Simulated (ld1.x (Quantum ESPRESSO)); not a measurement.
# Tantalum: generating and testing a PAW potential, part 2 of 2

Aim: build the potential from the settings below, then test how well it stands in for the atom: other configurations, scattering, ghost states and the plane-wave cutoff that it needs.

ld1.x (Quantum ESPRESSO) 7.5; LDA (PW92), scalar-relativistic. Step numbers count through all parts.

## Step 3: Configuration tests

Contents of Ta.test.in:

```
 &input
   title='Ta', zed=73., rel=1, dft='PW', iswitch=2,
   config='[Xe] 4f14 5d3 5f-2 6s2 6p0'
 /
 &test
   file_pseudo='Ta.UPF', nconf=10,
   configts(1)='5d3 6s2 6p0',
   configts(2)='5d3 6s1 6p0',
   configts(3)='5d3 6s0 6p0',
   configts(4)='5d2 6s0 6p0',
   configts(5)='5d3 6s0 6p1',
   configts(6)='5d2 6s2 6p0',
   configts(7)='5d3.5 6s1.5 6p0',
   configts(8)='5d4 6s1 6p0',
   configts(9)='5d3 6s2 6p0', lsdts(9)=1,
   configts(10)='5d3 6s1 6p0', lsdts(10)=1
 /
```

The run is started by

```bash
$ ld1.x < Ta.test.in > Ta.test.out
```

Ta.test.out, the pseudopotential blocks:

```text
     ---------------------- Testing the pseudopotential ----------------------

     Ta
     scalar relativistic calculation

     atomic number is 73.00   valence charge is  5.00
     dft =SLA  PW   NOGX NOGC   lsd =0 sic =0 latt =0  beta=0.20 tr2=1.0E-14
     mesh =1273 r(mesh) = 100.43799 xmin = -7.00 dx = 0.01250

     n l     nl             e AE (Ry)        e PS (Ry)    De AE-PS (Ry)
     3 2     5D   1( 3.00)       -0.27802       -0.27802        0.00000
     1 0     6S   1( 2.00)       -0.41253       -0.41253        0.00000
     2 1     6P   1( 0.00)       -0.10860       -0.10860       -0.00000

     eps = 5.0E-15  iter =  3

     Etot =  -31190.686556 Ry,  -15595.343278 Ha, -424370.909573 eV
     Etotps =  -617.012217 Ry,    -308.506109 Ha,   -8394.878881 eV

     Ekin =      30.342743 Ry,      15.171371 Ha,     412.834048 eV
     Encl =     -44.155289 Ry,     -22.077645 Ha,    -600.763319 eV
     Ehrt =       8.566114 Ry,       4.283057 Ha,     116.547914 eV
     Ecxc =    -611.765784 Ry,    -305.882892 Ha,   -8323.497525 eV
     (Ecc =     -38.678717 Ry,     -19.339358 Ha,    -526.250751 eV)

     ---------------------- End of pseudopotential test ----------------------

     ---------------------- Testing the pseudopotential ----------------------

     Ta
     scalar relativistic calculation

     atomic number is 73.00   valence charge is  5.00
     dft =SLA  PW   NOGX NOGC   lsd =0 sic =0 latt =0  beta=0.20 tr2=1.0E-14
     mesh =1273 r(mesh) = 100.43799 xmin = -7.00 dx = 0.01250

     n l     nl             e AE (Ry)        e PS (Ry)    De AE-PS (Ry)
     3 2     5D   1( 3.00)       -0.79066       -0.79157        0.00090
     1 0     6S   1( 1.00)       -0.87507       -0.87492       -0.00015
     2 1     6P   1( 0.00)       -0.49854       -0.49850       -0.00003

     eps = 6.0E-15  iter =  9

     Etot =  -31190.047581 Ry,  -15595.023790 Ha, -424362.215872 eV
     Etotps =  -616.373223 Ry,    -308.186611 Ha,   -8386.184920 eV
     dEtot_ae =       0.638975 Ry
     dEtot_ps =       0.638994 Ry,   Delta E=      -0.000019 Ry

     Ekin =      29.607543 Ry,      14.803771 Ha,     402.831143 eV
     Encl =     -40.813757 Ry,     -20.406878 Ha,    -555.299446 eV
     Ehrt =       6.222655 Ry,       3.111328 Ha,      84.663537 eV
     Ecxc =    -611.389664 Ry,    -305.694832 Ha,   -8318.380154 eV
     (Ecc =     -38.678717 Ry,     -19.339358 Ha,    -526.250751 eV)

     ---------------------- End of pseudopotential test ----------------------

     ---------------------- Testing the pseudopotential ----------------------

     Ta
     scalar relativistic calculation

     atomic number is 73.00   valence charge is  5.00
     dft =SLA  PW   NOGX NOGC   lsd =0 sic =0 latt =0  beta=0.20 tr2=1.0E-14
     mesh =1273 r(mesh) = 100.43799 xmin = -7.00 dx = 0.01250

     n l     nl             e AE (Ry)        e PS (Ry)    De AE-PS (Ry)
     3 2     5D   1( 3.00)       -1.36930       -1.37281        0.00351
     1 0     6S   1( 0.00)       -1.37926       -1.38233        0.00307
     2 1     6P   1( 0.00)       -0.93276       -0.93401        0.00125

     eps = 7.3E-15  iter =  8

     Etot =  -31188.922985 Ry,  -15594.461492 Ha, -424346.914968 eV
     Etotps =  -615.247294 Ry,    -307.623647 Ha,   -8370.865878 eV
     dEtot_ae =       1.763571 Ry
     dEtot_ps =       1.764923 Ry,   Delta E=      -0.001352 Ry

     Ekin =      27.949915 Ry,      13.974957 Ha,     380.277962 eV
     Encl =     -36.360240 Ry,     -18.180120 Ha,    -494.706271 eV
     Ehrt =       4.120320 Ry,       2.060160 Ha,      56.059808 eV
     Ecxc =    -610.957288 Ry,    -305.478644 Ha,   -8312.497376 eV
     (Ecc =     -38.678717 Ry,     -19.339358 Ha,    -526.250751 eV)

     ---------------------- End of pseudopotential test ----------------------

     ---------------------- Testing the pseudopotential ----------------------

     Ta
     scalar relativistic calculation

     atomic number is 73.00   valence charge is  5.00
     dft =SLA  PW   NOGX NOGC   lsd =0 sic =0 latt =0  beta=0.20 tr2=1.0E-14
     mesh =1273 r(mesh) = 100.43799 xmin = -7.00 dx = 0.01250

     n l     nl             e AE (Ry)        e PS (Ry)    De AE-PS (Ry)
     3 2     5D   1( 2.00)       -2.16486       -2.19494        0.03008  !
     1 0     6S   1( 0.00)       -2.01737       -2.03108        0.01371  !
     2 1     6P   1( 0.00)       -1.48159       -1.49263        0.01104  !

     eps = 4.6E-17  iter =  7

     Etot =  -31187.164384 Ry,  -15593.582192 Ha, -424322.987981 eV
     Etotps =  -613.473636 Ry,    -306.736818 Ha,   -8346.734035 eV
     dEtot_ae =       3.522172 Ry
     dEtot_ps =       3.538581 Ry,   Delta E=      -0.016409 Ry

     Ekin =      22.130857 Ry,      11.065429 Ha,     301.105654 eV
     Encl =     -27.638919 Ry,     -13.819459 Ha,    -376.046646 eV
     Ehrt =       1.985787 Ry,       0.992893 Ha,      27.018005 eV
     Ecxc =    -609.951362 Ry,    -304.975681 Ha,   -8298.811048 eV
     (Ecc =     -38.678717 Ry,     -19.339358 Ha,    -526.250751 eV)

     ---------------------- End of pseudopotential test ----------------------

     ---------------------- Testing the pseudopotential ----------------------

     Ta
     scalar relativistic calculation

     atomic number is 73.00   valence charge is  5.00
     dft =SLA  PW   NOGX NOGC   lsd =0 sic =0 latt =0  beta=0.20 tr2=1.0E-14
     mesh =1273 r(mesh) = 100.43799 xmin = -7.00 dx = 0.01250

     n l     nl             e AE (Ry)        e PS (Ry)    De AE-PS (Ry)
     3 2     5D   1( 3.00)       -0.87983       -0.88123        0.00139
     1 0     6S   1( 0.00)       -0.94043       -0.94169        0.00127
     2 1     6P   1( 1.00)       -0.55362       -0.55382        0.00020

     eps = 7.1E-15  iter = 11

     Etot =  -31189.666488 Ry,  -15594.833244 Ha, -424357.030848 eV
     Etotps =  -615.991685 Ry,    -307.995842 Ha,   -8380.993829 eV
     dEtot_ae =       1.020068 Ry
     dEtot_ps =       1.020532 Ry,   Delta E=      -0.000465 Ry

     Ekin =      28.945672 Ry,      14.472836 Ha,     393.825924 eV
     Encl =     -39.543268 Ry,     -19.771634 Ha,    -538.013565 eV
     Ehrt =       5.870803 Ry,       2.935401 Ha,      79.876340 eV
     Ecxc =    -611.264891 Ry,    -305.632446 Ha,   -8316.682529 eV
     (Ecc =     -38.678717 Ry,     -19.339358 Ha,    -526.250751 eV)

     ---------------------- End of pseudopotential test ----------------------

     ---------------------- Testing the pseudopotential ----------------------

     Ta
     scalar relativistic calculation

     atomic number is 73.00   valence charge is  5.00
     dft =SLA  PW   NOGX NOGC   lsd =0 sic =0 latt =0  beta=0.20 tr2=1.0E-14
     mesh =1273 r(mesh) = 100.43799 xmin = -7.00 dx = 0.01250

     n l     nl             e AE (Ry)        e PS (Ry)    De AE-PS (Ry)
     3 2     5D   1( 2.00)       -0.90907       -0.91100        0.00194
     1 0     6S   1( 2.00)       -0.93875       -0.94383        0.00508  !
     2 1     6P   1( 0.00)       -0.53824       -0.53881        0.00057

     eps = 3.8E-16  iter = 15

     Etot =  -31190.105192 Ry,  -15595.052596 Ha, -424362.999711 eV
     Etotps =  -616.429730 Ry,    -308.214865 Ha,   -8386.953744 eV
     dEtot_ae =       0.581364 Ry
     dEtot_ps =       0.582487 Ry,   Delta E=      -0.001123 Ry

     Ekin =      28.342897 Ry,      14.171448 Ha,     385.624758 eV
     Encl =     -39.530939 Ry,     -19.765470 Ha,    -537.845829 eV
     Ehrt =       5.832484 Ry,       2.916242 Ha,      79.354989 eV
     Ecxc =    -611.074172 Ry,    -305.537086 Ha,   -8314.087663 eV
     (Ecc =     -38.678717 Ry,     -19.339358 Ha,    -526.250751 eV)

     ---------------------- End of pseudopotential test ----------------------

     ---------------------- Testing the pseudopotential ----------------------

     Ta
     scalar relativistic calculation

     atomic number is 73.00   valence charge is  5.00
     dft =SLA  PW   NOGX NOGC   lsd =0 sic =0 latt =0  beta=0.20 tr2=1.0E-14
     mesh =1273 r(mesh) = 100.43799 xmin = -7.00 dx = 0.01250

     n l     nl             e AE (Ry)        e PS (Ry)    De AE-PS (Ry)
     3 2     5D   1( 3.50)       -0.24023       -0.23956       -0.00068
     1 0     6S   1( 1.50)       -0.39445       -0.39431       -0.00013
     2 1     6P   1( 0.00)       -0.10164       -0.10190        0.00026

     eps = 4.8E-15  iter = 13

     Etot =  -31190.614381 Ry,  -15595.307191 Ha, -424369.927589 eV
     Etotps =  -616.939830 Ry,    -308.469915 Ha,   -8393.893996 eV
     dEtot_ae =       0.072175 Ry
     dEtot_ps =       0.072388 Ry,   Delta E=      -0.000213 Ry

     Ekin =      30.715774 Ry,      15.357887 Ha,     417.909399 eV
     Encl =     -44.498932 Ry,     -22.249466 Ha,    -605.438819 eV
     Ehrt =       8.717202 Ry,       4.358601 Ha,     118.603571 eV
     Ecxc =    -611.873873 Ry,    -305.936937 Ha,   -8324.968148 eV
     (Ecc =     -38.678717 Ry,     -19.339358 Ha,    -526.250751 eV)

     ---------------------- End of pseudopotential test ----------------------

     ---------------------- Testing the pseudopotential ----------------------

     Ta
     scalar relativistic calculation

     atomic number is 73.00   valence charge is  5.00
     dft =SLA  PW   NOGX NOGC   lsd =0 sic =0 latt =0  beta=0.20 tr2=1.0E-14
     mesh =1273 r(mesh) = 100.43799 xmin = -7.00 dx = 0.01250

     n l     nl             e AE (Ry)        e PS (Ry)    De AE-PS (Ry)
     3 2     5D   1( 4.00)       -0.20807       -0.20694       -0.00113
     1 0     6S   1( 1.00)       -0.37906       -0.37971        0.00065
     2 1     6P   1( 0.00)       -0.09634       -0.09704        0.00070

     eps = 1.5E-15  iter =  9

     Etot =  -31190.533106 Ry,  -15595.266553 Ha, -424368.821778 eV
     Etotps =  -616.857833 Ry,    -308.428916 Ha,   -8392.778372 eV
     dEtot_ae =       0.153450 Ry
     dEtot_ps =       0.154385 Ry,   Delta E=      -0.000934 Ry

     Ekin =      31.033372 Ry,      15.516686 Ha,     422.230539 eV
     Encl =     -44.774491 Ry,     -22.387245 Ha,    -609.187978 eV
     Ehrt =       8.853485 Ry,       4.426743 Ha,     120.457807 eV
     Ecxc =    -611.970200 Ry,    -305.985100 Ha,   -8326.278739 eV
     (Ecc =     -38.678717 Ry,     -19.339358 Ha,    -526.250751 eV)

     ---------------------- End of pseudopotential test ----------------------
```

2 tests gave no usable energy difference; the test run stopped with "negative rho".

Excitation and ionisation energies from 5d3 6s2 6p0, with the error of the potential.

| valence configuration | charge | ΔE all-electron (eV) | error AE − PS (meV) |
| --- | --- | --- | --- |
| 5d3 6s1 6p0 | +1 | 8.694 | -0.3 |
| 5d3 6s0 6p0 | +2 | 23.995 | -18 |
| 5d2 6s0 6p0 | +3 | 47.922 | -223 |
| 5d3 6s0 6p1 | +1 | 13.879 | -6.3 |
| 5d2 6s2 6p0 | +1 | 7.910 | -15 |
| 5d3.5 6s1.5 6p0 | 0 | 0.982 | -2.9 |
| 5d4 6s1 6p0 | 0 | 2.088 | -13 |

## Step 4: Scattering by logarithmic derivatives

Taken from the files of the generation run. The phase is arctan(r·u′/u) with u = r·R, unwrapped, with energies in Ry. A pole is an energy at which the radial function vanishes at the test radius. The pseudo phase is shifted by a multiple of π to meet the all-electron one at the reference energy. Levels narrower than the energy grid can be missing from the poles. The last column is the largest difference on the grid between −1 and +1 Ry.

```tsv
channel	radius (bohr)	reference (Ry)	poles AE	poles PS	window around the reference with phases within 0.05 rad (Ry)	largest difference near zero (rad)
s	3.59	-0.41	0.31, 4.79	0.31, 2.99, 4.76	below 2.9	0.000
p	3.59	-0.11	1.24	1.24, 1.46	below 1.4	0.001
d	3.59	-0.28	-0.10, 2.98	-0.10, 2.98	the whole range	0.016
f	3.59	0.05	-1.83, 2.15	2.35	-1.8 to 2.4	0.016
```

Phases (rad) along the scan:

| E (Ry) | f AE | f PS | d AE | d PS |
| --- | --- | --- | --- | --- |
| -2.00 | 1.395 | -1.746 | 1.369 | 1.369 |
| -1.52 | -1.765 | -1.765 | 1.336 | 1.335 |
| -1.04 | -1.791 | -1.792 | 1.271 | 1.270 |
| -0.56 | -1.832 | -1.832 | 1.008 | 1.006 |
| -0.08 | -1.903 | -1.903 | -1.589 | -1.590 |
| 0.40 | -2.071 | -2.071 | -1.858 | -1.862 |
| 0.88 | -2.821 | -2.805 | -2.228 | -2.244 |
| 1.36 | -4.302 | -4.268 | -3.750 | -3.782 |
| 1.84 | -4.622 | -4.590 | -4.439 | -4.443 |
| 2.32 | -4.752 | -4.706 | -4.608 | -4.609 |
| 2.80 | -4.866 | -4.780 | -4.689 | -4.690 |
| 3.28 | -5.097 | -4.851 | -4.747 | -4.747 |
| 3.76 | -6.596 | -4.957 | -4.803 | -4.803 |
| 4.24 | -7.570 | -5.247 | -4.877 | -4.877 |
| 4.72 | -7.732 | -6.847 | -5.032 | -5.033 |

## Step 5: Cutoff and ghost test in a Bessel basis

A separate test, outside the generator: the pseudo-atom's Hamiltonian at the reference potential is diagonalised in spherical Bessel functions j_l(qr) that vanish at 20 bohr, with q² up to the cutoff.

All-electron valence levels (Ry): 6s -0.4125, 6p -0.1086, 5d -0.2780. The lowest levels of each channel (Ry) by cutoff; the last column sums, over occupied levels, occupation times the distance from the level at 400 Ry. A positive value at high cutoff is not a bound level.

| cutoff (Ry) | s #1 | p #1 | d #1 | f #1 | Σ f·Δε (mRy) |
| --- | --- | --- | --- | --- | --- |
| 8 | -0.4124 | -0.1086 | -0.2655 | 0.1086 | 37.9 |
| 10 | -0.4125 | -0.1086 | -0.2770 | 0.1086 | 3.1 |
| 12 | -0.4125 | -0.1086 | -0.2778 | 0.1086 | 0.8 |
| 15 | -0.4125 | -0.1086 | -0.2778 | 0.1086 | 0.7 |
| 18 | -0.4125 | -0.1086 | -0.2780 | 0.1086 | 0.1 |
| 400 | -0.4125 | -0.1086 | -0.2780 | 0.1086 | 0.0 |

The sum stays within 10 mRy from 10 Ry and within 1 mRy from 12 Ry. The sum leaves out empty levels, which can need more. Ghost test: no level below the all-electron spectrum of its channel (s, p, d, f tested).

## Step 6: What came out

The summary covers parts 1 to 2.

| quantity | value |
| --- | --- |
| cutoffs for 10 and 1 mRy, occupied levels | 10 Ry and 12 Ry |
| bound ghosts | none found |
| largest test error (AE − PS) | -223 meV, for 5d2 6s0 6p0 (2 tests unsolved) |
| largest phase difference near zero energy, channels read | 0.016 rad |
| lowest eigenvalue of the overlap (Bessel basis) | 0.446 (f) |

**Reading.** By total energies transferability is poor: the largest error is 223 meV on 47.9 eV, for 5d2 6s0 6p0. That test lies far up in energy; among those under 40 eV, nearer to bonding, the largest error is 18 meV. The test run broke off, so later configurations gave nothing; the verdict rests on few tests. It counts as soft on the atom at that tolerance, with 10 Ry needed at the looser tolerance. The slowest occupied level is 5d: taken alone it needs 12 Ry to come within 1 mRy, against 6 Ry or less for 6s. The Bessel-basis test finds no level below the valence levels. Near zero energy the phases of the channels with partial waves agree within 0.016 rad. These are tests on the free atom; a crystal test is still owed.

Cost: the run behind this took 2.7 s (wall time) on one thread of Arm Neoverse V1. The machine was shared, so the time is rough.
